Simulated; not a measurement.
Debugging vertical spin-state energies of C₂H₇GeNSi, SMILES [SiH3]N=[C]1[CH2][GeH2]1 (unnamed code through its Python package).

`spin.py`:
```python
"""Gap between spin states of C2H7GeNSi at one geometry."""

from dataclasses import dataclass
import warnings

import dft as az


@dataclass
class RunConfig:
    basis_set: str = "def2-TZVP"
    xc: str = "pbe"
    dispersion: str = "d3bj"
    net_charge: float = 0.5


opts = RunConfig()

warnings.simplefilter("ignore", az.DeckWarning)

geometry_ang = [
    ("Si", (-2.0121, 0.8505, 0.0737)),
    ("N", (-0.3787, 1.2543, 0.4815)),
    ("C", (0.5109, 0.3958, 0.2416)),
    ("C", (2.0318, -0.0058, 0.2973)),
    ("Ge", (1.1468, -1.4521, -0.459)),
    ("H", (-2.9115, 2.0555, 0.4191)),
    ("H", (-2.1341, 0.6435, -1.3792)),
    ("H", (-2.4652, -0.2804, 0.7923)),
    ("H", (2.5994, 0.5815, -0.3543)),
    ("H", (2.3256, -0.1792, 1.3588)),
    ("H", (0.8604, -1.4346, -1.9456)),
    ("H", (0.5036, -2.4842, 0.5077)),
]
mol = az.Crystal.molecule()
for symbol, xyz in geometry_ang:
    mol = mol.atom(symbol, xyz)

setup = mol.calculation()
setup = setup.basis(gaussian=opts.basis_set)
setup = setup.functional(opts.xc, dispersion=opts.dispersion)
setup = setup.charge(opts.net_charge)
found = {}
for unpaired in [0, 2]:
    summary = setup.spin("collinear", total=unpaired).run().report
    s = unpaired / 2
    found[unpaired] = summary["free_energy_ev"]
    print(f"2S+1 = {unpaired + 1}: E = {found[unpaired]:.5f} eV, <S^2> = {abs(summary['mean_field']['state']['spin_squared']):.3f} (pure state {s * (s + 1):.2f})")
lowest = min(found, key=found.get)
for unpaired, e in found.items():
    print(f"multiplicity {unpaired + 1}: {96.485332 * (e - found[lowest]):.1f} kJ/mol above the lowest")
```

Running `python spin.py` prints:
```text
Traceback (most recent call last):
  File "spin.py", line 45, in <module>
    summary = setup.spin("collinear", total=unpaired).run().report
              ~~~~~~~~~~~~~~~~~~~~~~~~~~~~~~~~~~~~~~~~~~~^^
  ...
dft.RefusalError: invalid value for `total_charge`: a molecule in open space takes a whole number
```
(Library frames cut from the traceback.)

Why does it end like this?

The fault: a molecule's charge must be whole. The correction:

```diff
--- before
+++ after
@@ -13,3 +13,2 @@
     dispersion: str = "d3bj"
-    net_charge: float = 0.5
 
@@ -41,3 +40,2 @@
 setup = setup.functional(opts.xc, dispersion=opts.dispersion)
-setup = setup.charge(opts.net_charge)
 found = {}
```

After the fix:

Output of `python spin.py`:
```text
2S+1 = 1: E = -68055.49946 eV, <S^2> = 0.000 (pure state 0.00)
2S+1 = 3: E = -68053.45922 eV, <S^2> = 2.004 (pure state 2.00)
multiplicity 1: 0.0 kJ/mol above the lowest
multiplicity 3: 196.9 kJ/mol above the lowest
```

Reading the output:
- Total energies depend on the basis set; only differences at equal settings carry meaning.
- The geometry is a force-field or estimated start, not a minimum of this method, and the basis set is short of its limit. All parts are taken at fixed geometry, without zero-point energy.
- Finished in 54 s on 1 thread of Arm Neoverse V2, on a shared host, peak memory 0.49 GiB.
